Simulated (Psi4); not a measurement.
# SiCl3O (SMILES [O][Si](Cl)(Cl)Cl): UPBE/def2-SVP

Aim: the energy change on altering one bond length of SiCl3O at UPBE/def2-SVP, from 2 runs. 

Program for the calculation: Psi4 1.11.

28 further runs of the same task are left out: 27 that didn't finish, 1 set aside as unsound or not needed.

## Step 1: The system as given

The species is SiCl3O (5 atoms), meant as a doublet with charge 0. As SMILES, `[O][Si](Cl)(Cl)Cl`. The shape is that of a PBE0-D4/def2-TZVP optimisation.

Bond lengths: O1–Si2 1.645 Å, Si2–Cl3 2.018 Å, Si2–Cl4 2.020 Å, Si2–Cl5 2.018 Å. Angles: O1–Si2–Cl3 111.8°, O1–Si2–Cl4 100.7°, O1–Si2–Cl5 111.8°, Cl3–Si2–Cl4 111.9°, Cl3–Si2–Cl5 108.6°, Cl4–Si2–Cl5 111.9°.

## Step 2: Energy and gradient at UPBE/def2-SVP

The input, calc.inp:

```
memory 2.2 GB

molecule {
  0 2
  O
  Si 1 1.645024
  Cl 2 2.018095 1 111.83626
  Cl 2 2.020346 1 100.6998 3 -118.9779
  Cl 2 2.018022 1 111.8008 4 -118.99777
  symmetry c1
  no_reorient
  no_com
}

set basis def2-SVP
set reference uks
set puream true
set e_convergence 1e-09
set d_convergence 1e-08
set scf_type pk
set dft_radial_points 99
set dft_spherical_points 590
set maxiter 100

gradient("pbe")
```

Started as:

```console
$ psi4 -i calc.inp -o calc.out -n 1
```

calc.out:

```text
[...]
  Running in c1 symmetry.
[...]
  Nuclear repulsion =  433.997050235037648
[...]
  Multiplicity = 2
[...]
  Nalpha       = 37
  Nbeta        = 36
[...]
    Number of basis functions: 86
[...]
   @UKS iter   1: -1743.55581496860759    4.78948e-01   1.08042e-02 ADIIS/DIIS
[...]
   @UKS iter  18: -1744.04751479412334   -2.95586e-12   5.97991e-09 DIIS
[...]
   @S^2 Observed:                7.524535914E-01
[...]
    Orbital Energies [Eh]
    ---------------------
    Alpha Occupied:
       1A   -100.680561     2A   -100.665091     3A   -100.665029
       4A    -65.524091     5A    -18.820606     6A     -9.217758
       7A     -9.202542     8A     -9.202487     9A     -7.045807
      10A     -7.040304    11A     -7.037764    12A     -7.030722
      13A     -7.030674    14A     -7.023964    15A     -7.023909
      16A     -7.023023    17A     -7.022975    18A     -5.169646
      19A     -3.585478    20A     -3.584522    21A     -3.583260
      22A     -0.906310    23A     -0.807198    24A     -0.783062
      25A     -0.773177    26A     -0.494669    27A     -0.423752
      28A     -0.408108    29A     -0.385304    30A     -0.361934
      31A     -0.335356    32A     -0.331353    33A     -0.326371
      34A     -0.323303    35A     -0.311203    36A     -0.299148
[...]
  @UKS Final Energy: -1744.04751479412334
   => Energetics <=
    Nuclear Repulsion Energy =            433.9970502350376478
    One-Electron Energy =               -3274.7458387424594548
    Two-Electron Energy =                1210.2217634683024698
    DFT Exchange-Correlation Energy =    -113.5204897550039504
    Empirical Dispersion Energy =           0.0000000000000000
    VV10 Nonlocal Energy =                  0.0000000000000000
    Total Energy =                      -1744.0475147941233445
[...]
 Multipole Moments:
 ------------------------------------------------------------------------------------
     Multipole            Electronic (a.u.)      Nuclear  (a.u.)        Total (a.u.)
 ------------------------------------------------------------------------------------
 L = 1.  Multiply by 2.5417464519 to convert [e a0] to [Debye]
 Dipole X            :         -0.1317866            0.0409744           -0.0908122
 Dipole Y            :          0.0734860           -0.0227019            0.0507841
 Dipole Z            :          1.4913612           -1.0072986            0.4840626
 Magnitude           :                                                    0.4951187
[...]
  -Total Gradient:
     Atom            X                  Y                   Z
    ------   -----------------  -----------------  -----------------
       1        0.002019076391    -0.001113620464     0.009607420396
       2       -0.005850713536     0.003278374989     0.006788311186
       3        0.000639184337     0.013706291670    -0.006792676459
       4        0.014483710117    -0.008030965048    -0.002818724970
       5       -0.011302794040    -0.007833211141    -0.006800751970
[...]
```

It took 30 s on 1 thread of AMD EPYC 7R43 (Zen 3), shared host; peak memory 0.79 GiB.

## Step 3: The distorted shape: a single-point energy at UPBE/def2-SVP

The input, job.py:

```python
import psi4

psi4.set_memory(2200000000)
psi4.set_num_threads(1)
psi4.set_output_file('psi4.out', False)

m = psi4.geometry("""
0 2
O     -0.174576    -2.226532     1.578967
Si    -0.950976    -1.174532     0.580667
Cl    -2.526076    -0.300132     1.490167
Cl    -1.532376    -2.421232    -0.899033
Cl     1.275600     1.425900    -0.633600
symmetry c1
""")

psi4.set_options({
    'reference': 'uks',
    'puream': True,
    'e_convergence': 1e-09,
    'd_convergence': 1e-08,
    'scf_type': 'pk',
    'dft_radial_points': 99,
    'dft_spherical_points': 590,
    'maxiter': 100,
})

result = psi4.energy("pbe/def2-SVP", molecule=m)
print('E =', round(result, 9))
for k, v in sorted(psi4.core.scalar_variables().items()):
    print(f'{k:45s} {v:18.10f}')
```

Started as:

```console
$ python job.py
```

psi4.out:

```text
[...]
  Running in c1 symmetry.
[...]
  Nuclear repulsion =  370.894283541176662
[...]
  Multiplicity = 2
[...]
  Nalpha       = 37
  Nbeta        = 36
[...]
    Number of basis functions: 86
[...]
   @UKS iter   1: -1743.53343479348928    9.23447e-02   1.04610e-02 ADIIS/DIIS
[...]
   @UKS iter  48: -1743.93649329430787   -1.40972e-11   1.83324e-09 DIIS
[...]
   @S^2 Observed:                7.585638199E-01
[...]
    Orbital Energies [Eh]
    ---------------------
    Alpha Occupied:
       1A   -100.697840     2A   -100.690696     3A   -100.642066
       4A    -65.542575     5A    -18.791132     6A     -9.234766
       7A     -9.227783     8A     -9.174510     9A     -7.063837
      10A     -7.056738    11A     -7.055519    12A     -7.055145
      13A     -7.048649    14A     -7.048267    15A     -7.007857
      16A     -6.997017    17A     -6.992744    18A     -5.188024
      19A     -3.604425    20A     -3.602950    21A     -3.600552
      22A     -0.872133    23A     -0.813509    24A     -0.797649
      25A     -0.718777    26A     -0.499885    27A     -0.425281
      28A     -0.378798    29A     -0.372628    30A     -0.345162
      31A     -0.338363    32A     -0.330248    33A     -0.304921
      34A     -0.291749    35A     -0.287123    36A     -0.281629
[...]
  @UKS Final Energy: -1743.93649329430787
   => Energetics <=
    Nuclear Repulsion Energy =            370.8942835411766623
    One-Electron Energy =               -3148.5594868595426306
    Two-Electron Energy =                1147.0924864059290940
    DFT Exchange-Correlation Energy =    -113.3637763818710766
    Empirical Dispersion Energy =           0.0000000000000000
    VV10 Nonlocal Energy =                  0.0000000000000000
    Total Energy =                      -1743.9364932943078657
[...]
 Multipole Moments:
 ------------------------------------------------------------------------------------
     Multipole            Electronic (a.u.)      Nuclear  (a.u.)        Total (a.u.)
 ------------------------------------------------------------------------------------
 L = 1.  Multiply by 2.5417464519 to convert [e a0] to [Debye]
 Dipole X            :         -1.2003522            0.2112045           -0.9891476
 Dipole Y            :          0.9754918           -0.9288019            0.0466900
 Dipole Z            :         -1.0686291            0.7901237           -0.2785054
 Magnitude           :                                                    1.0286682
[...]
```

On the terminal:

```text
E = -1743.936493294
CURRENT ENERGY                                  -1743.9364932943
CURRENT REFERENCE ENERGY                        -1743.9364932943
DD SOLVATION ENERGY                                 0.0000000000
DFT FUNCTIONAL TOTAL ENERGY                     -1743.9364932943
DFT TOTAL ENERGY                                -1743.9364932943
DFT VV10 ENERGY                                     0.0000000000
DFT XC ENERGY                                    -113.3637763819
GRID ELECTRONS ALPHA                               36.9999992232
GRID ELECTRONS BETA                                35.9999992483
GRID ELECTRONS TOTAL                               72.9999984715
NUCLEAR REPULSION ENERGY                          370.8942835412
ONE-ELECTRON ENERGY                             -3148.5594868595
PCM POLARIZATION ENERGY                             0.0000000000
PE ENERGY                                           0.0000000000
SCF ITERATION ENERGY                            -1743.9364932943
SCF ITERATIONS                                     48.0000000000
SCF TOTAL ENERGY                                -1743.9364932943
TWO-ELECTRON ENERGY                              1147.0924864059
XC GRID RADIAL POINTS                              99.0000000000
XC GRID SPHERICAL POINTS                          590.0000000000
XC GRID TOTAL POINTS                           272981.0000000000
```

Wall time 53 s (1 thread of AMD EPYC 7R43 (Zen 3), shared host); peak memory 0.73 GiB.

## Step 4: Summary of results

Level: UPBE/def2-SVP.

| quantity | value |
| --- | --- |
| first shape: total energy | -1744.04751 Eh |
| first shape: dipole moment | 1.26 D |
| first shape: HOMO energy (highest over α and β) | -7.48 eV |
| first shape: LUMO energy (lowest over α and β) | -6.89 eV |
| first shape: ⟨S²⟩ | 0.752 |
| first shape: largest force on an atom | 0.864 eV/Å |
| distorted shape: total energy | -1743.93649 Eh |
| distorted shape: dipole moment | 2.61 D |
| distorted shape: HOMO energy (highest over α and β) | -7.04 eV |
| distorted shape: LUMO energy (lowest over α and β) | -7.01 eV |
| distorted shape: ⟨S²⟩ | 0.759 |
| energy change with the Si2–Cl5 bond stretched from 2.018 to 3.632 Å | 3.021 eV |

What this shows: With the Si2–Cl5 bond stretched from 2.018 to 3.632 Å the energy rises by 3.02 eV (70 kcal/mol). The first shape isn't relaxed at this level, so the change isn't measured from a minimum. The largest force (first shape) is 0.86 eV/Å: the shape isn't a stationary point for this species at this level.
